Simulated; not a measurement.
# Ge (ordered beta-tin type): the structure under pressure, part 2 of 3

The task, for Ge (ordered beta-tin type): follow the structure under pressure.

DFT r2SCAN, scalar-relativistic, plane waves, PAW. Earlier steps stand in the parts before.

## Step 3: Cell and atoms relaxed at 12 GPa

It takes the final geometry of step 2.

Input file input.yaml:

```yaml
crystal:
  lattice:
    - [-2.4979428775, 2.4979428775, 1.3742590293]
    - [2.4979428775, -2.4979428775, 1.3742590293]
    - [2.4979428775, 2.4979428775, -1.3742590293]
  atoms:
    - { symbol: Ge, position: [0.0, 0.0, 0.0] }
    - { symbol: Ge, position: [0.75, 0.25, 0.5] }
scf:
  occupations: { method: gaussian, width: 0.05 }
output:
  forces: true
  stress: true
  eigenvalues: true
hamiltonian:
  xc: r2scan
basis:
  ecutwfc: 450
kpoints:
  mp_grid: { grid: [20, 20, 20] }
relax:
  f_tol: 0.003
  max_steps: 60
  cell: { stress_tol: 0.02, p_target: 12 }
```

Command:

```
dft run input.yaml --threads 1 --pin off --max-ram 2867MiB --backend cpu --events-out ev --progress --plain --runs-dir out
```

Log:

```text
Warning: basis.ecutwfc = 450 eV is below the records' recommended 500 eV, and the density's cutoff is lower with it unless basis.ecutrho_ratio is high enough to keep the records' density cutoff: compare with a run at a higher cutoff
Engine: dft, x86_64-unknown-linux-gnu
Pseudopotentials: kind: paw
Pseudopotential: Ge, paw, valence charge 14, recommended cutoff 500 eV (meta_gga), Ge.paw
Functional definition: r2SCAN
  parameter k0 = 0.174
  parameter k1 = 0.065
  parameter a1 = 4.9479
  exchange = r2scan_x(k0 = k0, k1 = k1, a1 = a1)
  correlation = r2scan_c
Crystal: 2 atoms, lattice volume = 34.300 Å³
Basis set: ecut = 450 eV, 749 PW (Γ), exchange–correlation on 108×108×108 points (64 copies of the dense FFT grid, shifted against one another)
Bands: 18, of which v1, the nominal top of the filled ones, is band 14 counted from 1 (13 counted from 0)
Symmetry: 16 space group operations
Space group: I41/amd (ITA 141), of the structure as read, at distance tolerance 3.2e-5 Å
k-points: 641 of 8000
Non-local potential: Ge, projectors of the file, l = 0: 2, l = 1: 2, l = 2: 3, l = 3: 1
PAW form: soft (Blöchl's): semilocal exchange-correlation on the pseudo side does not see the compensation charge
PAW frozen core: Ge, regenerated for the run's functional (the file was generated under x = pbe(κ = 0.804, μ = 0.2195149727645171), c = pbe(β = 0.06672455060314922))
PAW one-centre angular grid: Ge, 590 points (default); XC on 160 Gauss nodes
Initial density: superposition of atomic densities (neutral atoms: chi_scale 0, normalization atom), corrected by the library's trained network
Initial wavefunctions: pseudopotential atomic-orbital guess
Functional: x = r2scan, c = r2scan; τ floored in thin density (d = 2e-4 eV/Å³)
SCF iter   1: F=—  HF=-8604.975779 eV  |F-HF|=—  |Δ(HF+E_count)|=         —  Δρ=7.13e-3  dr2=5.64e-3  dr2_τ=2.93e-3  ethr=1.77e-3  ⟨swp⟩=5.7  Hψ=48610  notcnv=0
preconditioner: auto → Kerker (q_TF=auto, 2.638 Å⁻¹)  [metal: Δε(μ)=0.008 eV  Ē_g=24.944 eV  σ=0.050 eV  W_gap=0.09  n_scr=16 (ndim 8)  ℏωp=33.5 eV  f_vac=0.000  D(μ)=0.59/eV (n_scr^D=0)]
SCF iter   2: F=—  HF=-8605.013229 eV  |F-HF|=—  |Δ(HF+E_count)|=   3.75e-2  Δρ=2.77e-3  dr2=1.30e-3  dr2_τ=2.33e-5  ethr=2.01e-5  ⟨swp⟩=2.0  Hψ=28074  notcnv=0  defer=130
SCF iter   3: F=—  HF=-8605.013990 eV  |F-HF|=—  |Δ(HF+E_count)|=   7.61e-4  Δρ=1.82e-3  dr2=6.75e-4  dr2_τ=7.55e-6  ethr=4.65e-6  ⟨swp⟩=1.0  Hψ=11408  notcnv=0  defer=130
SCF iter   4: F=—  HF=-8605.014453 eV  |F-HF|=—  |Δ(HF+E_count)|=   4.63e-4  Δρ=2.97e-4  dr2=2.99e-5  dr2_τ=2.44e-7  ethr=2.41e-6  ⟨swp⟩=2.0  Hψ=13977  notcnv=0  defer=130
SCF iter   5: F=—  HF=-8605.014468 eV  |F-HF|=—  |Δ(HF+E_count)|=   1.54e-5  Δρ=6.67e-5  dr2=1.80e-6  dr2_τ=1.10e-8  ethr=1.07e-7  ⟨swp⟩=2.7  Hψ=18525  notcnv=0  defer=130
SCF iter   6: F=-8605.014469 eV  HF=-8605.014469 eV  |F-HF|=9.33e-9  |Δ(HF+E_count)|=   9.29e-7  Δρ=1.03e-5  dr2=2.16e-8  dr2_τ=2.72e-10  ethr=3.57e-10  ⟨swp⟩=3.8  Hψ=47288  notcnv=0
SCF 1 converged in 6 iterations: F = -8605.014469 eV  dr2 = 2.16e-8
relax step   1: F+E_penalty+E_count = -8605.01446930 eV  Δ(F+E_penalty+E_count) = +0.000e0 eV  max|allowed force component| = 6.939e-18 eV/Å  Δτ_max = 0.0000 Å  P = +7.995 GPa  Ω = 34.300 Å³  (6 SCF iters, dr2 threshold 1.00e-7 eV, accepted)
Crystal: 2 atoms, lattice volume = 32.663 Å³
Basis set: ecut = 450 eV, 725 PW (Γ), exchange–correlation on 108×108×108 points (64 copies of the dense FFT grid, shifted against one another)
Initial density: handed on by an earlier stage of this run
Initial wavefunctions: those handed on with the density
iter 1 solved again at ethr=7.50e-7 eV; its pass at ethr=3.10e-3 eV (dr2=2.10e-4 eV) is discarded
SCF iter   1: F=—  HF=-8604.883649 eV  |F-HF|=—  |Δ(HF+E_count)|=         —  Δρ=1.21e-3  dr2=2.14e-4  dr2_τ=4.97e-3  ethr=7.50e-7  ⟨swp⟩=2.4  Hψ=72311  notcnv=0
preconditioner: auto → none  [metal: Δε(μ)=0.011 eV  Ē_g=25.065 eV  σ=0.050 eV  W_gap=0.12  n_scr=8 (ndim 8)  ℏωp=34.4 eV  f_vac=0.000  D(μ)=0.55/eV (n_scr^D=0)]
SCF iter   2: F=—  HF=-8604.903474 eV  |F-HF|=—  |Δ(HF+E_count)|=   1.98e-2  Δρ=1.14e-3  dr2=2.44e-4  dr2_τ=2.23e-6  ethr=7.50e-7  ⟨swp⟩=2.8  Hψ=24071  notcnv=0
SCF iter   3: F=—  HF=-8604.903765 eV  |F-HF|=—  |Δ(HF+E_count)|=   2.91e-4  Δρ=4.84e-4  dr2=4.25e-5  dr2_τ=4.49e-7  ethr=7.50e-7  ⟨swp⟩=2.0  Hψ=14400  notcnv=0
SCF iter   4: F=—  HF=-8604.903813 eV  |F-HF|=—  |Δ(HF+E_count)|=   4.84e-5  Δρ=1.15e-4  dr2=2.61e-6  dr2_τ=2.02e-8  ethr=1.52e-7  ⟨swp⟩=3.0  Hψ=20616  notcnv=0
SCF iter   5: F=-8604.903813 eV  HF=-8604.903813 eV  |F-HF|=3.09e-8  |Δ(HF+E_count)|=   3.29e-7  Δρ=9.74e-6  dr2=1.71e-8  dr2_τ=2.74e-10  ethr=7.14e-10  ⟨swp⟩=2.5  Hψ=44062  notcnv=0
SCF 2 converged in 5 iterations: F = -8604.903813 eV  dr2 = 1.71e-8
relax step   2: F+E_penalty+E_count = -8604.90381313 eV  Δ(F+E_penalty+E_count) = +1.107e-1 eV  max|allowed force component| = 6.939e-18 eV/Å  Δτ_max = 0.0000 Å  P = +14.044 GPa  Ω = 32.663 Å³  energy of the carried Pulay correction = +8.467e-4 eV  (5 SCF iters, dr2 threshold 2.00e-7 eV, accepted)
Crystal: 2 atoms, lattice volume = 33.204 Å³
Basis set: ecut = 450 eV, 741 PW (Γ), exchange–correlation on 108×108×108 points (64 copies of the dense FFT grid, shifted against one another)
iter 1 solved again at ethr=9.30e-8 eV; its pass at ethr=3.10e-3 eV (dr2=2.60e-5 eV) is discarded
SCF iter   1: F=—  HF=-8604.944651 eV  |F-HF|=—  |Δ(HF+E_count)|=         —  Δρ=4.38e-4  dr2=3.35e-5  dr2_τ=5.97e-4  ethr=9.30e-8  ⟨swp⟩=2.3  Hψ=70503  notcnv=0
preconditioner: auto → Kerker (q_TF=auto, 2.652 Å⁻¹)  [metal: Δε(μ)=0.006 eV  Ē_g=24.972 eV  σ=0.050 eV  W_gap=0.07  n_scr=16 (ndim 8)  ℏωp=34.1 eV  f_vac=0.000  D(μ)=0.59/eV (n_scr^D=4)]
SCF iter   2: F=—  HF=-8604.947371 eV  |F-HF|=—  |Δ(HF+E_count)|=   2.72e-3  Δρ=4.26e-4  dr2=3.65e-5  dr2_τ=3.15e-7  ethr=9.30e-8  ⟨swp⟩=2.4  Hψ=20872  notcnv=0
SCF iter   3: F=—  HF=-8604.947403 eV  |F-HF|=—  |Δ(HF+E_count)|=   3.18e-5  Δρ=2.38e-4  dr2=1.24e-5  dr2_τ=1.31e-7  ethr=9.30e-8  ⟨swp⟩=2.5  Hψ=20677  notcnv=0
SCF iter   4: F=—  HF=-8604.947413 eV  |F-HF|=—  |Δ(HF+E_count)|=   1.04e-5  Δρ=4.54e-5  dr2=3.94e-7  dr2_τ=9.61e-9  ethr=4.42e-8  ⟨swp⟩=3.0  Hψ=20509  notcnv=0
SCF iter   5: F=—  HF=-8604.947413 eV  |F-HF|=—  |Δ(HF+E_count)|=   1.23e-7  Δρ=2.51e-5  dr2=2.20e-7  dr2_τ=1.70e-9  ethr=7.14e-10  ⟨swp⟩=5.0  Hψ=51090  notcnv=0
SCF iter   6: F=-8604.947413 eV  HF=-8604.947413 eV  |F-HF|=1.15e-9  |Δ(HF+E_count)|=   1.20e-7  Δρ=3.15e-6  dr2=3.23e-9  dr2_τ=4.98e-11  ethr=7.14e-10  ⟨swp⟩=4.2  Hψ=36417  notcnv=0
SCF 3 converged in 6 iterations: F = -8604.947413 eV  dr2 = 3.23e-9
relax step   3: F+E_penalty+E_count = -8604.94741324 eV  Δ(F+E_penalty+E_count) = -4.360e-2 eV  max|allowed force component| = 0.000e0 eV/Å  Δτ_max = 0.0000 Å  P = +11.879 GPa  Ω = 33.204 Å³  energy of the carried Pulay correction = +5.592e-4 eV  (6 SCF iters, dr2 threshold 2.00e-7 eV, accepted)
Crystal: 2 atoms, lattice volume = 33.177 Å³
iter 1 solved again at ethr=1.60e-9 eV; its pass at ethr=3.10e-3 eV (dr2=4.48e-7 eV) is discarded
SCF iter   1: F=—  HF=-8604.945376 eV  |F-HF|=—  |Δ(HF+E_count)|=         —  Δρ=3.64e-5  dr2=3.16e-7  dr2_τ=1.66e-6  ethr=1.60e-9  ⟨swp⟩=2.0  Hψ=61976  notcnv=0
preconditioner: auto → Kerker (q_TF=auto, 2.652 Å⁻¹)  [metal: Δε(μ)=0.003 eV  Ē_g=24.975 eV  σ=0.050 eV  W_gap=0.04  n_scr=16 (ndim 8)  ℏωp=34.1 eV  f_vac=0.000  D(μ)=0.60/eV (n_scr^D=4)]
SCF iter   2: F=—  HF=-8604.945383 eV  |F-HF|=—  |Δ(HF+E_count)|=   6.79e-6  Δρ=3.03e-5  dr2=2.10e-7  dr2_τ=1.12e-9  ethr=1.13e-9  ⟨swp⟩=2.1  Hψ=19928  notcnv=0
SCF iter   3: F=-8604.945383 eV  HF=-8604.945383 eV  |F-HF|=9.19e-9  |Δ(HF+E_count)|=   9.49e-8  Δρ=1.09e-5  dr2=2.78e-8  dr2_τ=6.35e-10  ethr=2.45e-10  ⟨swp⟩=2.0  Hψ=43763  notcnv=0
SCF 4 converged in 3 iterations: F = -8604.945383 eV  dr2 = 2.78e-8
relax step   4: F+E_penalty+E_count = -8604.94538274 eV  Δ(F+E_penalty+E_count) = +2.031e-3 eV  max|allowed force component| = 1.214e-17 eV/Å  Δτ_max = 0.0000 Å  P = +11.987 GPa  Ω = 33.177 Å³  energy of the carried Pulay correction = +5.737e-4 eV  (3 SCF iters, dr2 threshold 6.86e-8 eV, accepted)
Crystal: 2 atoms, lattice volume = 33.173 Å³
iter 1 solved again at ethr=3.78e-9 eV; its pass at ethr=3.10e-3 eV (dr2=1.06e-6 eV) is discarded
SCF iter   1: F=—  HF=-8604.945159 eV  |F-HF|=—  |Δ(HF+E_count)|=         —  Δρ=5.35e-5  dr2=9.95e-7  dr2_τ=7.67e-7  ethr=3.78e-9  ⟨swp⟩=2.0  Hψ=61967  notcnv=0
preconditioner: auto → Kerker (q_TF=auto, 2.652 Å⁻¹)  [metal: Δε(μ)=0.007 eV  Ē_g=24.976 eV  σ=0.050 eV  W_gap=0.08  n_scr=16 (ndim 8)  ℏωp=34.1 eV  f_vac=0.000  D(μ)=0.62/eV (n_scr^D=4)]
SCF iter   2: F=—  HF=-8604.945160 eV  |F-HF|=—  |Δ(HF+E_count)|=   1.51e-6  Δρ=3.40e-5  dr2=3.84e-7  dr2_τ=1.07e-9  ethr=3.55e-9  ⟨swp⟩=2.0  Hψ=14110  notcnv=0
SCF iter   3: F=—  HF=-8604.945160 eV  |F-HF|=—  |Δ(HF+E_count)|=   4.72e-8  Δρ=7.50e-6  dr2=2.03e-8  dr2_τ=4.75e-10  ethr=1.37e-9  ⟨swp⟩=2.3  Hψ=16077  notcnv=0
SCF iter   4: F=-8604.945160 eV  HF=-8604.945160 eV  |F-HF|=2.72e-9  |Δ(HF+E_count)|=   5.65e-9  Δρ=3.27e-6  dr2=3.69e-9  dr2_τ=5.62e-11  ethr=2.04e-11  ⟨swp⟩=4.0  Hψ=40996  notcnv=0
SCF 5 converged in 4 iterations: F = -8604.945160 eV  dr2 = 3.69e-9
relax step   5: F+E_penalty+E_count = -8604.94516043 eV  Δ(F+E_penalty+E_count) = +2.223e-4 eV  max|allowed force component| = 6.939e-18 eV/Å  Δτ_max = 0.0000 Å  P = +11.999 GPa  Ω = 33.173 Å³  energy of the carried Pulay correction = +5.755e-4 eV  (4 SCF iters, dr2 threshold 5.70e-9 eV, accepted)
Initial wavefunctions: pseudopotential atomic-orbital guess (no wavefunctions were taken with the density)
iter 1 solved again at ethr=6.70e-8 eV; its pass at ethr=3.10e-3 eV (dr2=1.88e-5 eV) is discarded
SCF iter   1: F=—  HF=-8604.944572 eV  |F-HF|=—  |Δ(HF+E_count)|=         —  Δρ=3.19e-5  dr2=7.24e-8  dr2_τ=3.22e-7  ethr=6.70e-8  ⟨swp⟩=3.0  Hψ=76678  notcnv=0
SCF iter   2: F=—  HF=-8604.944572 eV  |F-HF|=—  |Δ(HF+E_count)|=   2.63e-8  Δρ=3.28e-5  dr2=1.44e-7  dr2_τ=4.23e-9  ethr=2.58e-10  ⟨swp⟩=2.0  Hψ=20522  notcnv=0
SCF iter   3: F=—  HF=-8604.944572 eV  |F-HF|=—  |Δ(HF+E_count)|=   6.20e-8  Δρ=1.36e-5  dr2=2.88e-8  dr2_τ=1.01e-9  ethr=2.58e-10  ⟨swp⟩=2.0  Hψ=14123  notcnv=0
SCF iter   4: F=—  HF=-8604.944572 eV  |F-HF|=—  |Δ(HF+E_count)|=   8.66e-9  Δρ=1.90e-6  dr2=9.09e-10  dr2_τ=5.11e-12  ethr=1.03e-10  ⟨swp⟩=2.0  Hψ=14109  notcnv=0
SCF iter   5: F=—  HF=-8604.944572 eV  |F-HF|=—  |Δ(HF+E_count)|=  9.31e-10  Δρ=3.78e-7  dr2=3.32e-11  dr2_τ=3.41e-13  ethr=3.25e-12  ⟨swp⟩=2.0  Hψ=20521  notcnv=0
SCF iter   6: F=-8604.944572 eV  HF=-8604.944572 eV  |F-HF|=1.82e-12  |Δ(HF+E_count)|=  5.46e-12  Δρ=8.15e-8  dr2=2.55e-12  dr2_τ=2.33e-14  ethr=1.00e-12  ⟨swp⟩=4.0  Hψ=46135  notcnv=0
SCF 6 converged in 6 iterations: F = -8604.944572 eV  dr2 = 2.55e-12
relax step   6: F+E_penalty+E_count = -8604.94457160 eV  Δ(F+E_penalty+E_count) = +5.888e-4 eV  max|allowed force component| = 1.388e-17 eV/Å  Δτ_max = 0.0000 Å  P = +12.001 GPa  Ω = 33.173 Å³  stress off target by 1.22e-2 GPa  SCF on the basis re-selected at this cell (its energy is not comparable with the rows above)  (6 SCF iters)
basis re-selected at this cell: Δ(F+E_penalty+E_count) = +5.888e-4 eV, ΔP = +0.002 GPa vs the last step (what re-selecting the basis moved, of the pressure what is left beyond the Pulay correction that the steps carried, after the strain that the cell walked since its last selection, with what the two solves' SCF thresholds leave and, on support functions, any second-order correction that the steps lacked; it is no measure of the basis error at this ecutwfc). This SCF's stress stands 1.22e-2 GPa from its target on what of the cell is left free (relax.cell.stress_tol is 2.00e-2 GPa) and its largest allowed force component is 1.39e-17 eV/Å (relax.f_tol is 3.00e-3 eV/Å): within both
SCF converged after 6 iterations
Free energy (F): -8604.944572 eV
Harris-Foulkes:  -8604.944572 eV  (|F-HF|=1.82e-12)
Internal energy: -8604.943793 eV  (E = F + TS)
E sigma→0 (E₀):  -8604.944182 eV
Entropy (-TS):   -0.000779 eV (-0.389 meV/atom)
Fermi energy:    12.915298 eV
--- Per-component energies (eV) ---
  E_band       = -194.668730
  E_kinetic    = 225.043945
  E_local      = -4112.671475  (includes V_loc(G=0)·N_el)
  E_nonlocal   = 837.323192
  E_hartree    = 1815.609959
  E_xc         = -140.159981
  E_vxc        = -138.744816  (∫ρ·V_xc dr)
  E_paw        = -4064.796695  (= ΣΔE_a)
  E_vpaw       = -644.671677  (= ΣTr[D̂ρ^β])
  E_aug_tail   = 0.000004  (compensation charges beyond the density's cutoff)
  E_vtau       = 7.832105  (kinetic-family band-sum trace: ∫τ·v_τ [+ j·A + Jᵃ·Aᵃ] dr)
  E_ewald      = -3163.121210
  E_core_change = -2.171532  (= ΣΔE_core)
  E_smearing   = -0.000779  (= −TS)
  E_closure    = 0.000000  (closes the sum)
  Σ components = -8604.944572   (vs F -8604.944572, Δ=0.00e0)
--- Forces (eV/Å), atoms counted from 1 ---
  atom   1  Ge    -0.00000000     0.00000000     0.00000000
  atom   2  Ge    -0.00000000    -0.00000000     0.00000000
  max |Σ_I F_I| component: 1.39e-17 eV/Å
--- Stress (GPa, compression-positive) ---
       11.995077      -0.000000       0.000000
       -0.000000      11.995077       0.000000
       -0.000000       0.000000      12.012228
  P = ⅓ Tr σ = 12.0008 GPa (120.008 kbar)
--- Band table (eV; the first three rows and the last of 641) ---
  k-point 0: bands = ["-12.6978", "-12.6162", "-12.5924", "-12.5766", "-12.4272", "-12.4272", "-12.4183", "-12.4183", "-12.3235", "-12.2353", "-2.0968", "9.3493", "10.0522", "10.0522", "16.4122", "21.8094", "21.8094", "22.1679"]
  k-point 1: bands = ["-12.6959", "-12.6167", "-12.5905", "-12.5778", "-12.4281", "-12.4261", "-12.4177", "-12.4175", "-12.3247", "-12.2374", "-2.0649", "8.7111", "10.0877", "10.6133", "16.5780", "21.2017", "21.6357", "22.4116"]
  k-point 2: bands = ["-12.6902", "-12.6181", "-12.5850", "-12.5812", "-12.4308", "-12.4229", "-12.4159", "-12.4153", "-12.3283", "-12.2435", "-1.9690", "7.7821", "10.1939", "11.3172", "17.0684", "20.3123", "21.1694", "22.3035"]
  k-point 640: bands = ["-12.6281", "-12.6281", "-12.4654", "-12.4654", "-12.4307", "-12.4307", "-12.4231", "-12.4231", "-12.4130", "-12.4130", "3.2972", "3.2972", "5.9308", "5.9308", "19.6216", "19.6216", "26.1660", "26.1660"]
--- Relaxed structure (5 steps of the walk, 5 accepted, 1 SCFs on fresh bases) ---
  F+E_penalty+E_count = -8604.94457160 eV   max|allowed force component| = 1.388e-17 eV/Å   (the final SCF, on the basis selected at the relaxed cell)
  cell:  # Å, volume = 33.1735 Å³
    - [-2.471631791711529, 2.471631791711529, 1.357574143741139]
    - [2.471631791711529, -2.471631791711529, 1.357574143741139]
    - [2.471631791711529, 2.471631791711529, -1.357574143741139]
  atoms:
    - { symbol: Ge, position: [3.6140924981240564e-36, -1.8051797144954416e-70, 3.6140924981240564e-36] }
    - { symbol: Ge, position: [0.75, 0.25, 0.5] }
```

Wall time 2.6 min (1 thread of Intel Xeon at 2.30GHz, shared host); peak memory 0.75 GiB.

Relaxation path:

| step | energy from step 1 (eV/cell) | largest force component (eV/Å) | pressure (GPa) | volume (Å³) |
| --- | --- | --- | --- | --- |
| 1 | 0.0000 | 0.0000 | 8.00 | 34.30 |
| 2 | 0.1107 | 0.0000 | 14.04 | 32.66 |
| 3 | 0.0671 | 0.0000 | 11.88 | 33.20 |
| 4 | 0.0691 | 0.0000 | 11.99 | 33.18 |
| 5 | 0.0693 | 0.0000 | 12.00 | 33.17 |
| 6 | 0.0699 | 0.0000 | 12.00 | 33.17 |

Step 1 is the start. Step 6 repeats the geometry before it on a plane-wave basis chosen anew for that cell, so its energy need not be comparable with the rows above. The cutoff lies under the recommended one, as the log warns, so the cell and pressures carry a basis error.

Lengths and angles in the start's conventional setting:

«Before» is this run's own start.

|  | before | after | change |
| --- | --- | --- | --- |
| a (Å) | 4.996 | 4.943 | -1.1 % |
| b (Å) | 4.996 | 4.943 | -1.1 % |
| c (Å) | 2.749 | 2.715 | -1.2 % |
| volume (Å³/atom) | 17.15 | 16.59 | -3.3 % |
| shortest distance (Å) | 2.591 | 2.563 | -1.1 % |
| space group (0.01 Å) | I4_1/amd | I4_1/amd | same |

The run keeps the 16 symmetry operations of the start, so it could not have lowered the symmetry.

(Part 2 of 3 ends here.)
